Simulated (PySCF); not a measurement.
# C₈H₁₂: a tour of settings, part 3 of 3

PySCF 2.14.0. Atoms count from 0.

## Step 4: NMR shieldings: PW91/cc-pVDZ

What the job is given:

```
{"job": {"kind": "nmr", "xc": "PW91", "basis": "cc-pVDZ", "pop": true}, "charge": 0, "multiplicity": 1}
C     -3.402906    -2.059277     0.271611
C     -2.712489    -0.936529     0.102124
C     -1.386417    -0.882699    -0.468719
C     -0.711500     0.250170    -0.657566
C      0.659751     0.345649    -1.236491
C      1.646634     0.989330    -0.246307
C      1.879292     0.102790     0.934629
C      3.058099    -0.375765     1.283922
H     -3.002169    -3.016869    -0.017844
H     -4.389968    -2.063620     0.700758
H     -3.140164     0.012761     0.399357
H     -0.944450    -1.830193    -0.750248
H     -1.160583     1.193786    -0.370555
H      1.022464    -0.645096    -1.517301
H      0.623963     0.965334    -2.138094
H      2.593014     1.188413    -0.752471
H      1.231286     1.943347     0.091909
H      0.991955    -0.151648     1.500173
H      3.952525    -0.136963     0.730846
H      3.186516    -1.019666     2.137229
```

Method: GIAO PW91/cc-pVDZ NMR shielding, non-relativistic, gas phase.

The log of the run:

```text
coarse grid: 16128 points
cycle   1  E = -311.7249421205  dE =  6.997e-01  |g| = 6.319e-01  |ddm| = 8.976e+00
cycle   2  E = -311.6324414237  dE =  9.250e-02  |g| = 8.554e-01  |ddm| = 3.211e+00
cycle   3  E = -311.8467965611  dE = -2.144e-01  |g| = 7.270e-02  |ddm| = 1.769e+00
cycle   4  E = -311.8475187910  dE = -7.222e-04  |g| = 5.222e-02  |ddm| = 1.705e-01
cycle   5  E = -311.8482175756  dE = -6.988e-04  |g| = 1.227e-02  |ddm| = 8.406e-02
cycle   6  E = -311.8482547887  dE = -3.721e-05  |g| = 4.050e-03  |ddm| = 2.430e-02
cycle   7  E = -311.8482582500  dE = -3.461e-06  |g| = 2.014e-03  |ddm| = 8.872e-03
final grid: 154128 points
cycle   8  E = -311.8709459685  dE = -3.669e-05  |g| = 1.430e-02  |ddm| = 1.090e-01
cycle   9  E = -311.8708463496  dE =  9.962e-05  |g| = 2.328e-02  |ddm| = 6.798e-02
cycle  10  E = -311.8709851692  dE = -1.388e-04  |g| = 8.002e-03  |ddm| = 4.517e-02
cycle  11  E = -311.8710047170  dE = -1.955e-05  |g| = 7.080e-04  |ddm| = 1.294e-02
cycle  12  E = -311.8710048271  dE = -1.101e-07  |g| = 3.629e-04  |ddm| = 1.442e-03
cycle  13  E = -311.8710048626  dE = -3.548e-08  |g| = 7.283e-05  |ddm| = 5.674e-04
cycle  14  E = -311.8710048639  dE = -1.380e-09  |g| = 1.784e-05  |ddm| = 1.338e-04
cycle  15  E = -311.8710048640  dE = -8.095e-11  |g| = 4.115e-06  |ddm| = 3.566e-05
converged SCF energy = -311.8710048640

GIAO shielding tensors (ppm)
atom      isotropic    diamagn.    paramagn.     s11        s22        s33       span
  0 C       81.411     251.919    -170.508     -9.372     84.314    169.293    178.665
  1 C       59.497     252.161    -192.665    -38.934     61.885    155.538    194.472
  2 C       62.428     254.270    -191.842    -27.521     74.653    140.152    167.674
  3 C       59.827     256.169    -196.342    -26.391     57.720    148.154    174.545
  4 C      153.698     249.599     -95.901    142.129    154.539    164.426     22.297
  5 C      153.717     247.914     -94.197    143.493    154.432    163.227     19.734
  6 C       57.830     255.456    -197.626    -52.435     54.937    170.988    223.422
  7 C       83.433     252.614    -169.181    -11.291     96.485    165.105    176.396
  8 H       26.441      33.070      -6.629     23.516     26.019     29.789      6.273
  9 H       26.567      26.625      -0.058     24.351     25.940     29.409      5.059
 10 H       25.233      32.454      -7.220     22.242     24.655     28.803      6.560
 11 H       25.422      36.883     -11.461     21.508     25.034     29.723      8.216
 12 H       25.815      35.897     -10.081     22.673     25.587     29.186      6.513
 13 H       29.667      34.229      -4.562     26.595     29.657     32.749      6.154
 14 H       28.898      29.583      -0.685     24.856     27.992     33.846      8.990
 15 H       29.456      30.204      -0.748     26.348     28.480     33.541      7.193
 16 H       29.304      31.678      -2.374     26.379     28.155     33.378      6.999
 17 H       25.354      36.277     -10.923     22.042     24.176     29.845      7.804
 18 H       26.436      30.592      -4.156     23.175     26.154     29.981      6.806
 19 H       26.614      30.854      -4.239     23.837     25.823     30.183      6.347
```

Run time: 47 s. Hardware: 1 thread of Intel Xeon Platinum 8488C, shared host; peak memory 0.67 GiB.

The references, computed at this level on geometries of the same kind, shield at (ppm): 1H TMS 31.64, 13C TMS 194.6. Their shielding less the atom's gives the shift. The references are single molecules in the gas phase. Atoms listed in one row are averaged.

```tsv
atoms	environment	σ (ppm)	δ (ppm)
C6	alkene CH	57.8	136.8
C1	alkene CH	59.5	135.1
C3	alkene CH	59.8	134.8
C2	alkene CH	62.4	132.2
C0	terminal =CH2 carbon	81.4	113.2
C7	terminal =CH2 carbon	83.4	111.2
C4	allylic sp3 CH2	153.7	40.9
C5	allylic sp3 CH2	153.7	40.9
H10	hydrogen on an alkene CH	25.23	6.41
H17	hydrogen on an alkene CH	25.35	6.29
H11	hydrogen on an alkene CH	25.42	6.22
H12	hydrogen on an alkene CH	25.82	5.83
H18	hydrogen on a terminal =CH2 carbon	26.44	5.21
H8	hydrogen on a terminal =CH2 carbon	26.44	5.20
H9	hydrogen on a terminal =CH2 carbon	26.57	5.08
H19	hydrogen on a terminal =CH2 carbon	26.61	5.03
H13, H14	hydrogen on an allylic sp3 CH2	29.28	2.36
H15, H16	hydrogen on an allylic sp3 CH2	29.38	2.26
```

Charges from the same density, by scheme (e):

```tsv
atoms	Mulliken	IAO	Hirshfeld	ESP fit
C0	0.03	-0.32	-0.09	-0.39
C1	-0.03	-0.13	-0.04	-0.01
C2	0.06	-0.15	-0.05	-0.21
C3	-0.05	-0.14	-0.03	-0.16
C4	0.05	-0.26	-0.05	0.00
C5	0.02	-0.26	-0.05	-0.10
C6	-0.08	-0.13	-0.03	-0.03
C7	0.03	-0.32	-0.10	-0.43
```

Mayer bond orders: C0–C1 1.94, C1–C2 1.18, C2–C3 1.79, C3–C4 1.10, C4–C5 1.05, C5–C6 1.09, C6–C7 2.05.

Orbitals, density, ELF and potential are computed afterwards from the orbital file.

Frontier orbitals at PW91/cc-pVDZ, with the share of their density that lies nearest to each atom:

```tsv
orbital	energy (eV)	lies on
HOMO	-5.43	C0, C3 about 24 % each; C2 16 %; C1 11 %
LUMO	-1.46	C0, C3 about 24 % each; C1, C2 about 13 % each
```

ELF in a plane through or near 7 of the atoms.

Values, 10 rows by 14 columns:
```
0.00 0.00 0.00 0.00 0.00 0.00 0.00 0.00 0.00 0.00 0.00 0.00 0.00 0.00
0.00 0.00 0.00 0.00 0.08 0.00 0.00 0.00 0.00 0.00 0.00 0.00 0.00 0.00
0.00 0.00 0.00 0.33 1.00 0.44 0.00 0.00 0.00 0.00 0.01 0.00 0.00 0.00
0.00 0.00 0.02 0.27 0.71 0.16 0.51 0.00 0.00 0.29 0.44 0.37 0.12 0.00
0.00 0.00 0.11 0.78 0.72 0.80 0.88 0.10 0.43 0.67 0.62 1.00 0.93 0.00
0.00 0.00 0.00 0.01 0.28 0.75 0.12 0.72 0.65 0.37 0.69 0.34 0.10 0.00
0.00 0.00 0.00 0.35 0.89 0.57 0.34 0.68 0.54 0.10 0.17 0.03 0.00 0.00
0.00 0.00 0.00 0.00 0.04 0.02 0.10 0.13 0.16 0.00 0.00 0.00 0.00 0.00
0.00 0.00 0.00 0.00 0.00 0.00 0.01 0.00 0.00 0.00 0.00 0.00 0.00 0.00
0.00 0.00 0.00 0.00 0.00 0.00 0.00 0.00 0.00 0.00 0.00 0.00 0.00 0.00
```
The map spans 14.6 Å across and 10.4 Å up, centred on the molecule. Atoms in the plane (x, y in Å): C1 (2.8, 0.0), C3 (0.5, -1.0), C5 (-2.0, -0.7), C6 (-2.0, 0.7), C7 (-2.9, 1.5), H9 (4.7, 0.9), H19 (-2.9, 2.6).

On the surface of density 0.002 e/bohr³ the electrostatic potential runs from -0.68 V near C0 to 0.64 V near H12.

## Step 5: NMR shieldings: B3LYP/6-31G* in water

The job, as its differences from that of step 4:

```diff
@@ -1,2 +1,2 @@
-{"job": {"kind": "nmr", "xc": "PW91", "basis": "cc-pVDZ", "pop": true}, "charge": 0, "multiplicity": 1}
+{"job": {"kind": "nmr", "xc": "B3LYP", "basis": "6-31G*", "solvent": "water", "pop": false, "scf": {"conv": 1e-07}}, "charge": 0, "multiplicity": 1}
 C     -3.402906    -2.059277     0.271611
```

Method: GIAO B3LYP/6-31G* NMR shielding, non-relativistic, IEF-PCM water.

The log of the run:

```text
final grid: 154128 points
cycle   1  E = -311.9389915109  dE =  8.386e-01  |g| = 5.025e-01  |ddm| = 4.035e+00
cycle   2  E = -311.9470139857  dE = -8.022e-03  |g| = 4.812e-01  |ddm| = 1.042e+00
cycle   3  E = -312.0119865635  dE = -6.497e-02  |g| = 2.466e-02  |ddm| = 5.352e-01
cycle   4  E = -312.0120327984  dE = -4.623e-05  |g| = 2.073e-02  |ddm| = 4.067e-02
cycle   5  E = -312.0121359566  dE = -1.032e-04  |g| = 5.689e-03  |ddm| = 2.225e-02
cycle   6  E = -312.0121439954  dE = -8.039e-06  |g| = 1.511e-03  |ddm| = 6.438e-03
cycle   7  E = -312.0121446028  dE = -6.074e-07  |g| = 2.233e-04  |ddm| = 1.598e-03
cycle   8  E = -312.0121446124  dE = -9.577e-09  |g| = 1.272e-04  |ddm| = 2.833e-04
converged SCF energy = -312.0121446124

GIAO shielding tensors (ppm)
atom      isotropic    diamagn.    paramagn.     s11        s22        s33       span
  0 C       83.223     256.523    -173.300     -8.194     89.131    168.731    176.925
  1 C       62.174     253.671    -191.498    -38.353     66.999    157.874    196.227
  2 C       66.680     255.732    -189.052    -24.410     81.107    143.345    167.755
  3 C       60.381     255.945    -195.564    -29.294     59.702    150.735    180.029
  4 C      155.946     247.449     -91.503    145.840    156.545    165.453     19.613
  5 C      156.329     245.980     -89.651    147.587    156.803    164.598     17.011
  6 C       59.681     255.371    -195.690    -51.678     60.369    170.353    222.031
  7 C       85.459     256.645    -171.186     -9.793    101.310    164.860    174.652
  8 H       27.353      32.157      -4.803     24.841     26.376     30.843      6.002
  9 H       27.471      28.087      -0.616     25.420     26.581     30.413      4.993
 10 H       26.008      30.944      -4.936     23.605     24.892     29.528      5.923
 11 H       26.300      34.845      -8.544     23.053     25.110     30.739      7.686
 12 H       26.452      33.530      -7.078     23.756     25.793     29.808      6.053
 13 H       30.404      32.881      -2.477     27.183     30.508     33.519      6.336
 14 H       29.799      30.039      -0.240     25.816     28.873     34.707      8.892
 15 H       30.215      30.871      -0.656     26.809     29.374     34.461      7.652
 16 H       30.071      30.704      -0.633     27.022     29.001     34.191      7.169
 17 H       26.133      34.000      -7.867     23.376     24.563     30.459      7.082
 18 H       27.350      30.946      -3.596     24.411     26.526     31.113      6.702
 19 H       27.536      31.127      -3.591     24.870     26.465     31.273      6.403
```

It took 17 s on 1 thread of Intel Xeon Platinum 8488C, shared host; peak memory 1 GiB.

Key values: σ C6 59.7, C3 60.4, C1 62.2, C2 66.7, H10 26.01, H17 26.13 ppm.

## Step 6: NMR shieldings: PBE0/cc-pVDZ-PP

The job, as its differences from that of step 5:

```diff
@@ -1,2 +1,2 @@
-{"job": {"kind": "nmr", "xc": "B3LYP", "basis": "6-31G*", "solvent": "water", "pop": false, "scf": {"conv": 1e-07}}, "charge": 0, "multiplicity": 1}
+{"job": {"kind": "nmr", "xc": "PBE0", "basis": "cc-pVDZ-PP", "pop": true, "scf": {"diis": false, "max_cycle": 98}}, "charge": 0, "multiplicity": 1}
 C     -3.402906    -2.059277     0.271611
```

Level: PBE0/cc-pVDZ-PP.

The log of the run:

```text
KeyError: 'Element c (Z=6) not found in basis cc-pVDZ-PP version 0'
```

Run time: 0.01 s. Hardware: 1 thread of Intel Xeon Platinum 8488C, shared host.

Why it failed: The basis cc-pVDZ-PP has no functions for an element of the molecule, so the input was refused before any integral. The remedy is to choose a basis that covers all elements.

## Step 7: Comparing the runs: spin-spin couplings

Couplings (Hz), each a mean over the pairs like the one named, with basis size and wall time:

```tsv
run	C0–H9	C0–H8	C7–H19	C7–H18	C6–H17	C2–H11	C3–H12	functions	time
LDA/6-31++G**	145.4	145.5	144.4	143.9	144.3	143.0	144.0	216	32 s
PW91/def2-SVPD	194.6	194.2	194.3	191.0	189.5	189.0	187.7	256	55 s
```

## Step 8: Run by run: NMR shifts

Isotropic shieldings (ppm) of some atoms, chosen among heavy atoms and hydrogens apart, with basis size and wall time:

```tsv
run	C1	C2	C7	C4	C5	H18	H19	functions	time
PW91/cc-pVDZ	59.5	62.4	83.4	153.7	153.7	26.44	26.61	172	47 s
B3LYP/6-31G* in water	62.2	66.7	85.5	155.9	156.3	27.35	27.54	136	17 s
```

## Step 9: What came out

What follows sums up all 3 parts.

| quantity | value |
| --- | --- |
| largest coupling of the table (LDA/6-31++G**) | 1J(C,H) C0–H8, 145.5 Hz |
| 13C shifts against TMS (PW91/cc-pVDZ) | 136.8, 135.1, 134.8, 132.2, 113.2, 111.2, 40.9, 40.9 ppm |
| 1H shifts against TMS (PW91/cc-pVDZ, means over atoms taken as alike) | 6.41, 6.29, 6.22, 5.83, 5.21, 5.20, 5.08, 5.03, 2.36, 2.26 ppm |
| potential on the surface of density 0.002 e/bohr³, 1st and 99th percentile | -0.68 V and 0.64 V |
| range of J(C0,H9), mean over like pairs | 145.4 to 194.6 Hz |
| range of the shielding of C2 | 62.4 to 66.7 ppm |
| property runs in this session | 5, of which 1 failed and 0 gave unsound results |

**Reading.** Single values in the summary come from the first sound run of each kind (LDA/6-31++G**; PW91/cc-pVDZ), which need not be the best level. Of the pairs tabulated at LDA/6-31++G**, C0–H8 couples most strongly (145.5 Hz; Fermi contact 144.6 Hz). Couplings across rotatable bonds belong to this one conformer; where others are populated, the observed values are averages. At PW91/cc-pVDZ: The widest tensor belongs to C6: span 223 ppm, with a paramagnetic part of -198 ppm. At PW91/cc-pVDZ, counted by nearest atom on the grid, the HOMO lies on C0, C3 about 24 % each; C2 16 %, the LUMO on C0, C3 about 24 % each; C1, C2 about 13 % each. The coupling C0–H9, as a mean over pairs of its kind, runs from 145.4 Hz (LDA/6-31++G**) to 194.6 Hz (PW91/def2-SVPD). Across the 2 runs the shielding of C2 moves most, between 62.4 (PW91/cc-pVDZ) and 66.7 ppm (B3LYP/6-31G* in water). Couplings from bases without tight functions are rough.
